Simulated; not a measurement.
# Si3Ge3N8: the cell at several levels of theory, part 2 of 2

The system is Si3Ge3N8, beta-nitride host, a generated structure that needn't be the ground state.

Plane waves. Earlier steps stand in the parts before.

## Step 3: r2SCAN: cell and atoms

The cell of step 2 is the starting point.

Contents of input.yaml:

```yaml
crystal:
  lattice:
    - [7.8908447769, 0.0, 0.0]
    - [-3.9454223885, 6.8336720341, 0.0]
    - [0.0, 0.0, 3.0169178114]
  atoms:
    - { symbol: Ge, position: [0.2288074132, 0.8300884523, 0.5] }
    - { symbol: Si, position: [0.4134922759, 0.238077965, 0.0] }
    - { symbol: Si, position: [0.8245856891, 0.5865077241, 0.0] }
    - { symbol: Ge, position: [0.1699115477, 0.3987189609, 0.5] }
    - { symbol: Ge, position: [0.6012810391, 0.7711925868, 0.5] }
    - { symbol: Si, position: [0.761922035, 0.1754143109, 0.0] }
    - { symbol: "N", position: [0.3333333333, 0.6666666667, 0.5] }
    - { symbol: "N", position: [0.6666666667, 0.3333333333, 0.0] }
    - { symbol: "N", position: [0.9591930525, 0.6540842806, 0.5] }
    - { symbol: "N", position: [0.2971429347, 0.9833322487, 0.0] }
    - { symbol: "N", position: [0.686189314, 0.7028570653, 0.0] }
    - { symbol: "N", position: [0.3459157194, 0.3051087719, 0.5] }
    - { symbol: "N", position: [0.0166677513, 0.313810686, 0.0] }
    - { symbol: "N", position: [0.6948912281, 0.0408069475, 0.5] }
kpoints:
  mp_grid: { grid: [6, 6, 8] }
hamiltonian:
  xc: r2scan
scf:
  occupations: { method: fermi_dirac, width: 0.02 }
relax:
  f_tol: 0.005
  cell: {}
output:
  write_density: true
  write_potential: true
  elf: true
  volumetric_format: npy
```

What it wrote:

```text
Engine: dft, x86_64-unknown-linux-gnu
Pseudopotentials: kind: paw
Pseudopotential: Ge, paw, valence charge 14, recommended cutoff 500 eV (meta_gga), Ge.paw
Pseudopotential: Si, paw, valence charge 4, recommended cutoff 500 eV (meta_gga), Si.paw
Pseudopotential: N, paw, valence charge 5, recommended cutoff 500 eV (meta_gga), N.paw
Functional definition: r2SCAN
  parameter k0 = 0.174
  parameter k1 = 0.065
  parameter a1 = 4.9479
  exchange = r2scan_x(k0 = k0, k1 = k1, a1 = a1)
  correlation = r2scan_c
Crystal: 14 atoms, lattice volume = 162.683 Å³
Basis set: ecut = 500 eV, 4157 PW (Γ), exchange–correlation on 240×240×96 points (64 copies of the dense FFT grid, shifted against one another)
Bands: 61, of which v1, the nominal top of the filled ones, is band 47 counted from 1 (46 counted from 0)
Symmetry: 6 space group operations
Space group: P-6 (ITA 174), of the structure as read, at distance tolerance 5.5e-5 Å
k-points: 40 of 288 (time reversal used)
Non-local potential: Ge, projectors of the file, l = 0: 2, l = 1: 2, l = 2: 3, l = 3: 1
Non-local potential: Si, projectors of the file, l = 0: 2, l = 1: 2, l = 2: 2
Non-local potential: N, projectors of the file, l = 0: 2, l = 1: 2, l = 2: 1
PAW form: soft (Blöchl's): semilocal exchange-correlation on the pseudo side does not see the compensation charge
PAW frozen core: Ge, regenerated for the run's functional (the file was generated under x = pbe(κ = 0.804, μ = 0.2195149727645171), c = pbe(β = 0.06672455060314922))
PAW frozen core: Si, regenerated for the run's functional (the file was generated under x = pbe(κ = 0.804, μ = 0.2195149727645171), c = pbe(β = 0.06672455060314922))
PAW frozen core: N, regenerated for the run's functional (the file was generated under x = pbe(κ = 0.804, μ = 0.2195149727645171), c = pbe(β = 0.06672455060314922))
PAW one-centre angular grid: Ge, 590 points (default); XC on 160 Gauss nodes
PAW one-centre angular grid: Si, 302 points (default); XC on 160 Gauss nodes
PAW one-centre angular grid: N, 302 points (default); XC on 160 Gauss nodes
Initial density: superposition of atomic densities (neutral atoms: chi_scale 0, normalization atom), corrected by the library's trained network
Initial wavefunctions: pseudopotential atomic-orbital guess
Functional: x = r2scan, c = r2scan; τ floored in thin density (d = 2e-4 eV/Å³)
SCF iter   1: F=—  HF=-17914.030893 eV  |F-HF|=—  |Δ(HF+E_count)|=         —  Δρ=8.54e-3  dr2=8.12e-2  dr2_τ=1.21e0  ethr=1.77e-3  ⟨swp⟩=6.2  Hψ=10464  notcnv=0  defer=31
preconditioner: auto → Resta (q_TF=auto, 2.490 Å⁻¹)  ε∞=3.0  [insulator: Δε(μ)=3.468 eV  Ē_g=20.022 eV  σ=0.020 eV  W_gap=1.00  n_scr=44 (ndim 8)  ℏωp=28.2 eV  f_vac=0.054  D(μ)=0.00/eV (n_scr^D=0)  ε∞_Penn≈3.0]
SCF iter   2: F=—  HF=-17914.313174 eV  |F-HF|=—  |Δ(HF+E_count)|=   2.82e-1  Δρ=5.20e-3  dr2=2.93e-2  dr2_τ=6.90e-4  ethr=8.64e-5  ⟨swp⟩=3.0  Hψ=5160  notcnv=0  defer=340
SCF iter   3: F=—  HF=-17914.311085 eV  |F-HF|=—  |Δ(HF+E_count)|=   2.09e-3  Δρ=2.17e-3  dr2=3.32e-3  dr2_τ=2.78e-4  ethr=3.12e-5  ⟨swp⟩=3.1  Hψ=4176  notcnv=0  defer=340
SCF iter   4: F=—  HF=-17914.310502 eV  |F-HF|=—  |Δ(HF+E_count)|=   5.83e-4  Δρ=2.73e-4  dr2=7.25e-5  dr2_τ=5.12e-5  ethr=3.53e-6  ⟨swp⟩=2.0  Hψ=4197  notcnv=0  defer=340
SCF iter   5: F=—  HF=-17914.310524 eV  |F-HF|=—  |Δ(HF+E_count)|=   2.15e-5  Δρ=1.05e-4  dr2=9.42e-6  dr2_τ=1.17e-6  ethr=7.71e-8  ⟨swp⟩=2.0  Hψ=3709  notcnv=0  defer=340
SCF iter   6: F=—  HF=-17914.310532 eV  |F-HF|=—  |Δ(HF+E_count)|=   8.77e-6  Δρ=3.76e-5  dr2=2.32e-6  dr2_τ=3.35e-7  ethr=1.00e-8  ⟨swp⟩=2.0  Hψ=3380  notcnv=0  defer=340
SCF iter   7: F=—  HF=-17914.310532 eV  |F-HF|=—  |Δ(HF+E_count)|=   2.14e-7  Δρ=9.51e-6  dr2=1.35e-7  dr2_τ=1.23e-8  ethr=2.46e-9  ⟨swp⟩=2.0  Hψ=3223  notcnv=0  defer=340
SCF iter   8: F=-17914.310532 eV  HF=-17914.310532 eV  |F-HF|=2.73e-8  |Δ(HF+E_count)|=   3.99e-8  Δρ=4.87e-6  dr2=4.38e-8  dr2_τ=3.23e-9  ethr=1.06e-10  ⟨swp⟩=9.5  Hψ=16071  notcnv=0
SCF 1 converged in 8 iterations: F = -17914.310532 eV  dr2 = 4.38e-8
relax step   1: F+E_penalty+E_count = -17914.31053208 eV  Δ(F+E_penalty+E_count) = +0.000e0 eV  max|allowed force component| = 1.577e-1 eV/Å  Δτ_max = 0.0000 Å  P = -6.015 GPa  Ω = 162.683 Å³  (8 SCF iters, dr2 threshold 1.00e-7 eV, accepted)
Crystal: 14 atoms, lattice volume = 160.079 Å³
Basis set: ecut = 500 eV, 4097 PW (Γ), exchange–correlation on 240×240×96 points (64 copies of the dense FFT grid, shifted against one another)
Initial density: handed on by an earlier stage of this run
Initial wavefunctions: those handed on with the density
iter 1 solved again at ethr=2.21e-5 eV; its pass at ethr=3.10e-3 eV (dr2=2.07e-2 eV) is discarded
SCF iter   1: F=—  HF=-17914.376463 eV  |F-HF|=—  |Δ(HF+E_count)|=         —  Δρ=3.53e-3  dr2=2.13e-2  dr2_τ=1.59e-2  ethr=2.21e-5  ⟨swp⟩=3.9  Hψ=10115  notcnv=0
preconditioner: auto → Resta (q_TF=auto, 2.497 Å⁻¹)  ε∞=3.0  [insulator: Δε(μ)=3.695 eV  Ē_g=20.108 eV  σ=0.020 eV  W_gap=1.00  n_scr=44 (ndim 8)  ℏωp=28.5 eV  f_vac=0.053  D(μ)=0.00/eV (n_scr^D=0)  ε∞_Penn≈3.0]
SCF iter   2: F=—  HF=-17914.382456 eV  |F-HF|=—  |Δ(HF+E_count)|=   5.99e-3  Δρ=1.17e-3  dr2=2.45e-3  dr2_τ=3.46e-4  ethr=2.21e-5  ⟨swp⟩=3.0  Hψ=4337  notcnv=0
SCF iter   3: F=—  HF=-17914.382320 eV  |F-HF|=—  |Δ(HF+E_count)|=   1.36e-4  Δρ=4.54e-4  dr2=3.05e-4  dr2_τ=9.38e-6  ethr=2.60e-6  ⟨swp⟩=2.2  Hψ=3452  notcnv=0
SCF iter   4: F=—  HF=-17914.382338 eV  |F-HF|=—  |Δ(HF+E_count)|=   1.77e-5  Δρ=1.04e-4  dr2=2.08e-5  dr2_τ=2.71e-6  ethr=3.25e-7  ⟨swp⟩=2.2  Hψ=3429  notcnv=0
SCF iter   5: F=—  HF=-17914.382336 eV  |F-HF|=—  |Δ(HF+E_count)|=   1.65e-6  Δρ=3.78e-5  dr2=2.53e-6  dr2_τ=2.74e-7  ethr=2.21e-8  ⟨swp⟩=2.1  Hψ=3691  notcnv=0
SCF iter   6: F=-17914.382337 eV  HF=-17914.382337 eV  |F-HF|=1.35e-7  |Δ(HF+E_count)|=   8.41e-7  Δρ=1.24e-5  dr2=2.80e-7  dr2_τ=1.60e-8  ethr=1.49e-9  ⟨swp⟩=9.0  Hψ=18701  notcnv=0
SCF 2 converged in 6 iterations: F = -17914.382337 eV  dr2 = 2.80e-7
relax step   2: F+E_penalty+E_count = -17914.38233690 eV  Δ(F+E_penalty+E_count) = -7.180e-2 eV  max|allowed force component| = 4.670e-2 eV/Å  Δτ_max = 0.0053 Å  P = -2.562 GPa  Ω = 160.079 Å³  energy of the carried Pulay correction = +9.676e-4 eV  (6 SCF iters, dr2 threshold 1.40e-6 eV, accepted)
Crystal: 14 atoms, lattice volume = 158.282 Å³
Basis set: ecut = 500 eV, 4013 PW (Γ), exchange–correlation on 240×240×96 points (64 copies of the dense FFT grid, shifted against one another)
iter 1 solved again at ethr=1.30e-5 eV; its pass at ethr=3.10e-3 eV (dr2=1.22e-2 eV) is discarded
SCF iter   1: F=—  HF=-17914.395192 eV  |F-HF|=—  |Δ(HF+E_count)|=         —  Δρ=2.66e-3  dr2=1.14e-2  dr2_τ=9.18e-3  ethr=1.30e-5  ⟨swp⟩=3.0  Hψ=8053  notcnv=0
preconditioner: auto → Resta (q_TF=auto, 2.501 Å⁻¹)  ε∞=3.0  [insulator: Δε(μ)=3.809 eV  Ē_g=20.198 eV  σ=0.020 eV  W_gap=1.00  n_scr=44 (ndim 8)  ℏωp=28.6 eV  f_vac=0.053  D(μ)=0.00/eV (n_scr^D=0)  ε∞_Penn≈3.0]
SCF iter   2: F=—  HF=-17914.397866 eV  |F-HF|=—  |Δ(HF+E_count)|=   2.67e-3  Δρ=9.28e-4  dr2=1.45e-3  dr2_τ=1.77e-4  ethr=1.21e-5  ⟨swp⟩=2.2  Hψ=4179  notcnv=0
SCF iter   3: F=—  HF=-17914.397731 eV  |F-HF|=—  |Δ(HF+E_count)|=   1.35e-4  Δρ=3.38e-4  dr2=1.65e-4  dr2_τ=5.36e-6  ethr=1.54e-6  ⟨swp⟩=2.1  Hψ=3175  notcnv=0
SCF iter   4: F=—  HF=-17914.397763 eV  |F-HF|=—  |Δ(HF+E_count)|=   3.20e-5  Δρ=7.23e-5  dr2=1.09e-5  dr2_τ=1.11e-6  ethr=1.75e-7  ⟨swp⟩=2.0  Hψ=3406  notcnv=0
SCF iter   5: F=—  HF=-17914.397763 eV  |F-HF|=—  |Δ(HF+E_count)|=   1.54e-7  Δρ=3.38e-5  dr2=2.08e-6  dr2_τ=2.55e-7  ethr=1.49e-9  ⟨swp⟩=10.1  Hψ=18803  notcnv=0
SCF iter   6: F=-17914.397763 eV  HF=-17914.397763 eV  |F-HF|=1.04e-7  |Δ(HF+E_count)|=   1.21e-7  Δρ=9.76e-6  dr2=1.88e-7  dr2_τ=1.03e-8  ethr=1.49e-9  ⟨swp⟩=9.1  Hψ=17891  notcnv=0
SCF 3 converged in 6 iterations: F = -17914.397763 eV  dr2 = 1.88e-7
relax step   3: F+E_penalty+E_count = -17914.39776275 eV  Δ(F+E_penalty+E_count) = -1.543e-2 eV  max|allowed force component| = 2.171e-2 eV/Å  Δτ_max = 0.0047 Å  P = +0.108 GPa  Ω = 158.282 Å³  energy of the carried Pulay correction = +1.644e-3 eV  (6 SCF iters, dr2 threshold 1.40e-6 eV, accepted)
[... 8 lines left out ...]
relax step   4: F+E_penalty+E_count = -17914.39785661 eV  Δ(F+E_penalty+E_count) = -9.386e-5 eV  max|allowed force component| = 9.831e-3 eV/Å  Δτ_max = 0.0017 Å  P = +0.009 GPa  Ω = 158.357 Å³  energy of the carried Pulay correction = +1.616e-3 eV  (4 SCF iters, dr2 threshold 1.30e-7 eV, accepted)
[... 10 lines left out ...]
relax step   5: F+E_penalty+E_count = -17914.39788890 eV  Δ(F+E_penalty+E_count) = -3.229e-5 eV  max|allowed force component| = 4.445e-3 eV/Å  Δτ_max = 0.0022 Å  P = -0.001 GPa  Ω = 158.379 Å³  energy of the carried Pulay correction = +1.608e-3 eV  (6 SCF iters, dr2 threshold 6.04e-9 eV, accepted)
Initial wavefunctions: pseudopotential atomic-orbital guess (no wavefunctions were taken with the density)
iter 1 solved again at ethr=2.90e-7 eV; its pass at ethr=3.10e-3 eV (dr2=2.73e-4 eV) is discarded
SCF iter   1: F=—  HF=-17914.396224 eV  |F-HF|=—  |Δ(HF+E_count)|=         —  Δρ=4.71e-5  dr2=3.63e-7  dr2_τ=1.39e-6  ethr=2.90e-7  ⟨swp⟩=4.0  Hψ=17136  notcnv=0
preconditioner: auto → Resta (q_TF=auto, 2.501 Å⁻¹)  ε∞=3.0  [insulator: Δε(μ)=3.793 eV  Ē_g=20.178 eV  σ=0.020 eV  W_gap=1.00  n_scr=44 (ndim 8)  ℏωp=28.6 eV  f_vac=0.054  D(μ)=0.00/eV (n_scr^D=0)  ε∞_Penn≈3.0]
SCF iter   2: F=—  HF=-17914.396279 eV  |F-HF|=—  |Δ(HF+E_count)|=   5.44e-5  Δρ=2.53e-5  dr2=1.36e-7  dr2_τ=9.69e-8  ethr=3.86e-10  ⟨swp⟩=3.0  Hψ=4771  notcnv=0
SCF iter   3: F=—  HF=-17914.396279 eV  |F-HF|=—  |Δ(HF+E_count)|=   3.26e-7  Δρ=5.62e-6  dr2=1.22e-8  dr2_τ=6.52e-9  ethr=1.45e-10  ⟨swp⟩=2.0  Hψ=3720  notcnv=0
SCF iter   4: F=—  HF=-17914.396279 eV  |F-HF|=—  |Δ(HF+E_count)|=   1.11e-8  Δρ=8.29e-7  dr2=6.19e-10  dr2_τ=2.01e-10  ethr=1.30e-11  ⟨swp⟩=2.0  Hψ=4320  notcnv=0
SCF iter   5: F=-17914.396279 eV  HF=-17914.396279 eV  |F-HF|=1.82e-11  |Δ(HF+E_count)|=  1.13e-10  Δρ=2.34e-7  dr2=4.18e-11  dr2_τ=5.08e-12  ethr=1.00e-12  ⟨swp⟩=8.1  Hψ=12324  notcnv=0
SCF 6 converged in 5 iterations: F = -17914.396279 eV  dr2 = 4.18e-11
relax step   6: F+E_penalty+E_count = -17914.39627915 eV  Δ(F+E_penalty+E_count) = +1.610e-3 eV  max|allowed force component| = 4.437e-3 eV/Å  Δτ_max = 0.0000 Å  P = +0.001 GPa  Ω = 158.379 Å³  stress off target by 6.57e-3 GPa  SCF on the basis re-selected at this cell (its energy is not comparable with the rows above)  (5 SCF iters)
basis re-selected at this cell: Δ(F+E_penalty+E_count) = +1.610e-3 eV, ΔP = +0.002 GPa vs the last step (what re-selecting the basis moved, of the pressure what is left beyond the Pulay correction that the steps carried, after the strain that the cell walked since its last selection, with what the two solves' SCF thresholds leave and, on support functions, any second-order correction that the steps lacked; it is no measure of the basis error at this ecutwfc). This SCF's stress stands 6.57e-3 GPa from its target on what of the cell is left free (relax.cell.stress_tol is 5.00e-2 GPa) and its largest allowed force component is 4.44e-3 eV/Å (relax.f_tol is 5.00e-3 eV/Å): within both
SCF converged after 5 iterations
Free energy (F): -17914.396279 eV
Harris-Foulkes:  -17914.396279 eV  (|F-HF|=1.82e-11)
Internal energy: -17914.396279 eV  (E = F + TS)
E sigma→0 (E₀):  -17914.396279 eV
Fermi energy:    10.366044 eV
--- Per-component energies (eV) ---
  E_band       = -430.055370
  E_kinetic    = 1544.506358
  E_local      = -10316.437154  (includes V_loc(G=0)·N_el)
  E_nonlocal   = 1706.680298
  E_hartree    = 4395.575218
  E_xc         = -847.329928
  E_vxc        = -1042.828126  (∫ρ·V_xc dr)
  E_paw        = -8710.433197  (= ΣΔE_a)
  E_vpaw       = -1170.906151  (= ΣTr[D̂ρ^β])
  E_aug_tail   = 0.000232  (compensation charges beyond the density's cutoff)
  E_vtau       = 57.778614  (kinetic-family band-sum trace: ∫τ·v_τ [+ j·A + Jᵃ·Aᵃ] dr)
  E_ewald      = -5683.234993
  E_core_change = -3.723113  (= ΣΔE_core)
  E_smearing   = -0.000000  (= −TS)
  E_closure    = 0.000000  (closes the sum)
  Σ components = -17914.396279   (vs F -17914.396279, Δ=0.00e0)
--- Forces (eV/Å), atoms counted from 1 ---
  atom   1  Ge     0.00443653    -0.00077617     0.00000000
  atom   2  Si    -0.00125698     0.00071689     0.00000000
  atom   3  Si     0.00124933     0.00073013     0.00000000
  atom   4  Ge    -0.00154608     0.00423023    -0.00000000
  atom   5  Ge    -0.00289045    -0.00345406     0.00000000
  atom   6  Si     0.00000765    -0.00144702     0.00000000
  atom   7  N     -0.00000000     0.00000000     0.00000000
  atom   8  N      0.00000000    -0.00000000    -0.00000000
  atom   9  N     -0.00361001    -0.00098914     0.00000000
  atom  10  N     -0.00071386     0.00156112    -0.00000000
  atom  11  N      0.00170890    -0.00016233     0.00000000
  atom  12  N      0.00266163    -0.00263179     0.00000000
  atom  13  N     -0.00099504    -0.00139878    -0.00000000
  atom  14  N      0.00094839     0.00362093     0.00000000
  max |Σ_I F_I| component: 3.90e-17 eV/Å
--- Stress (GPa, compression-positive) ---
       -0.001936      -0.000005      -0.000000
        0.000005      -0.001936       0.000000
       -0.000000       0.000000       0.006567
  P = ⅓ Tr σ = 0.0009 GPa (0.009 kbar)
--- Band table (eV; the first three rows and the last of 40) ---
  k-point 0: bands = ["-16.7243", "-16.6934", "-16.6934", "-16.6390", "-16.5510", "-16.5491", "-16.5491", "-16.5479", "-16.5479", "-16.4476", "-16.4476", "-16.4256", "-16.4198", "-16.4148", "-16.4148", "-10.4027", "-8.9506", "-8.9506", "-8.2870", "-8.1042", "-8.1042", "-6.7715", "-6.5650", "-0.0429", "-0.0429", "0.2619", "1.0807", "1.0807", "2.8470", "2.8470", "3.6789", "3.7977", "4.4482", "4.4482", "4.5049", "4.5049", "5.4860", "5.4860", "5.4874", "5.8857", "7.0779", "7.0779", "7.3961", "7.3961", "7.9330", "7.9562", "8.4318", "12.2275", "13.2545", "13.2726", "13.2726", "13.7325", "13.7325", "14.3976", "15.9676", "16.1961", "16.1961", "17.2432", "18.2948", "18.2948", "18.5822"]
  k-point 1: bands = ["-16.7086", "-16.6782", "-16.6782", "-16.6361", "-16.5613", "-16.5613", "-16.5599", "-16.5407", "-16.5407", "-16.4455", "-16.4455", "-16.4322", "-16.4211", "-16.4211", "-16.4184", "-10.2148", "-8.7776", "-8.7776", "-8.1655", "-7.9585", "-7.9585", "-6.7047", "-6.5368", "-0.0471", "-0.0471", "0.3673", "1.0860", "1.0860", "2.8905", "2.8905", "3.0231", "3.6984", "3.7926", "3.7926", "4.1932", "4.1932", "5.1317", "5.1906", "5.1906", "5.3188", "7.0358", "7.0358", "7.3644", "7.4094", "7.4094", "7.6903", "8.3947", "12.9446", "13.9271", "13.9271", "14.2478", "14.5496", "14.5496", "14.7076", "16.0893", "16.0893", "16.0894", "17.5882", "17.6402", "17.6402", "18.1977"]
  k-point 2: bands = ["-16.6794", "-16.6567", "-16.6567", "-16.6327", "-16.5733", "-16.5733", "-16.5695", "-16.5268", "-16.5268", "-16.4481", "-16.4393", "-16.4393", "-16.4358", "-16.4358", "-16.4145", "-9.6734", "-8.2942", "-8.2942", "-7.8521", "-7.5749", "-7.5749", "-6.5576", "-6.5274", "-0.3100", "-0.3100", "0.6059", "0.7478", "0.7478", "1.7503", "2.7322", "2.7322", "3.0103", "3.0604", "3.0604", "3.6129", "3.6129", "3.9837", "5.0767", "5.0767", "5.1065", "6.4544", "6.9096", "6.9096", "6.9895", "7.2995", "7.2995", "8.3030", "14.1297", "14.1391", "14.1391", "15.2678", "15.5371", "15.5371", "16.0372", "16.1247", "16.1247", "16.2408", "16.7646", "16.7646", "17.5008", "17.5496"]
  k-point 39: bands = ["-16.6718", "-16.6705", "-16.6698", "-16.6400", "-16.5645", "-16.5635", "-16.5404", "-16.4965", "-16.4962", "-16.4700", "-16.4582", "-16.4578", "-16.4212", "-16.4209", "-16.4072", "-7.9764", "-7.8434", "-7.3087", "-7.2946", "-7.1508", "-7.1207", "-6.6175", "-6.4403", "-1.2535", "-0.8055", "-0.7139", "-0.1875", "-0.1192", "0.0861", "1.9782", "2.0625", "2.2078", "2.4294", "3.4996", "3.8193", "3.9408", "4.0289", "4.0451", "4.4744", "5.8476", "6.0606", "6.6384", "6.6724", "7.0320", "7.2718", "7.3178", "7.3573", "13.1089", "13.9147", "14.2862", "14.6304", "14.7756", "14.8647", "15.2901", "15.3780", "15.4933", "15.6880", "16.6229", "16.6719", "16.6808", "18.1124"]
--- Relaxed structure (5 steps of the walk, 5 accepted, 1 SCFs on fresh bases) ---
  F+E_penalty+E_count = -17914.39627915 eV   max|allowed force component| = 4.437e-3 eV/Å   (the final SCF, on the basis selected at the relaxed cell)
  cell:  # Å, volume = 158.3787 Å³
    - [7.820513231743945, 2.8610271847922183e-11, 1.2991433156405983e-33]
    - [-3.9102566158967496, 6.772763129308291, 5.157012821905841e-34]
    - [4.9670329594883345e-34, 5.144426993755775e-34, 2.990168661293885]
  atoms:
    - { symbol: Ge, position: [0.22855077973061502, 0.8294617144919975, 0.49999999999999994] }
    - { symbol: Si, position: [0.4131326549459907, 0.23741987580429075, 0.0] }
    - { symbol: Si, position: [0.8242872208582999, 0.5868673450540091, 8.552847072295026e-50] }
    - { symbol: Ge, position: [0.17053828550800246, 0.39908906523861737, 0.49999999999999994] }
    - { symbol: Ge, position: [0.6009109347613826, 0.7714492202693848, 0.49999999999999994] }
    - { symbol: Si, position: [0.7625801241957092, 0.17571277914169992, 4.276423536147513e-50] }
    - { symbol: N, position: [0.33333333333333326, 0.6666666666666666, 0.49999999999999994] }
    - { symbol: N, position: [0.6666666666666667, 0.33333333333333326, -4.276423536147513e-50] }
    - { symbol: N, position: [0.9593780574033579, 0.6548290965171264, 0.49999999999999994] }
    - { symbol: N, position: [0.2976273533707231, 0.982351548768284, -4.276423536147513e-50] }
    - { symbol: N, position: [0.6847241953975611, 0.7023726466292769, 0.0] }
    - { symbol: N, position: [0.3451709034828735, 0.3045489608862314, 0.49999999999999994] }
    - { symbol: N, position: [0.017648451231715767, 0.31527580460243887, 0.0] }
    - { symbol: N, position: [0.6954510391137687, 0.040621942596642105, 0.49999999999999994] }
```

It took 14 s on 1 × NVIDIA H100 80GB HBM3 with 2 threads of AMD EPYC 7R13 (Zen 3), shared host; peak host memory 1.4 GiB.

Step by step:

| step | energy change (meV/atom) | largest force (eV/Å) | pressure (GPa) | volume (Å³/atom) |
| --- | --- | --- | --- | --- |
| 1 | 0.0 | 0.1577 | -6.01 | 11.620 |
| 2 | -5.1 | 0.0467 | -2.56 | 11.434 |
| 3 | -6.2 | 0.0217 | 0.11 | 11.306 |
| 4 | -6.2 | 0.0098 | 0.01 | 11.311 |
| 5 | -6.2 | 0.0044 | 0.00 | 11.313 |
| 6 | -6.1 | 0.0044 | 0.00 | 11.313 |

Step 6 solves the same cell on a plane-wave basis chosen anew, so the energy can jump there without a move.

The table lists every geometry solved, with passes on a fresh basis, whose energies don't compare exactly with the rows above.

|  | before | after | change |
| --- | --- | --- | --- |
| a (Å) | 7.891 | 7.821 | -0.89 % |
| c (Å) | 3.017 | 2.990 | -0.89 % |
| volume (Å³/atom) | 11.620 | 11.313 | -2.65 % |
| shortest distance (Å) | 1.743 | 1.730 | -0.74 % |
| space group | P-6 | P-6 | same |

## Step 4: Results

What follows sums up all 2 parts.

```
 level  a (Å)  c (Å)  volume (Å³/atom)  space group  SCF geometries
   PBE  7.891  3.017            11.620          P-6              11
r2SCAN  7.821  2.990            11.313          P-6               6
```

In words: The first relaxation changed the volume by +7.8 % from the start. r2SCAN gives the smallest cell and PBE the largest; they differ by 2.7 % in volume, a mean of 0.9 % in length.
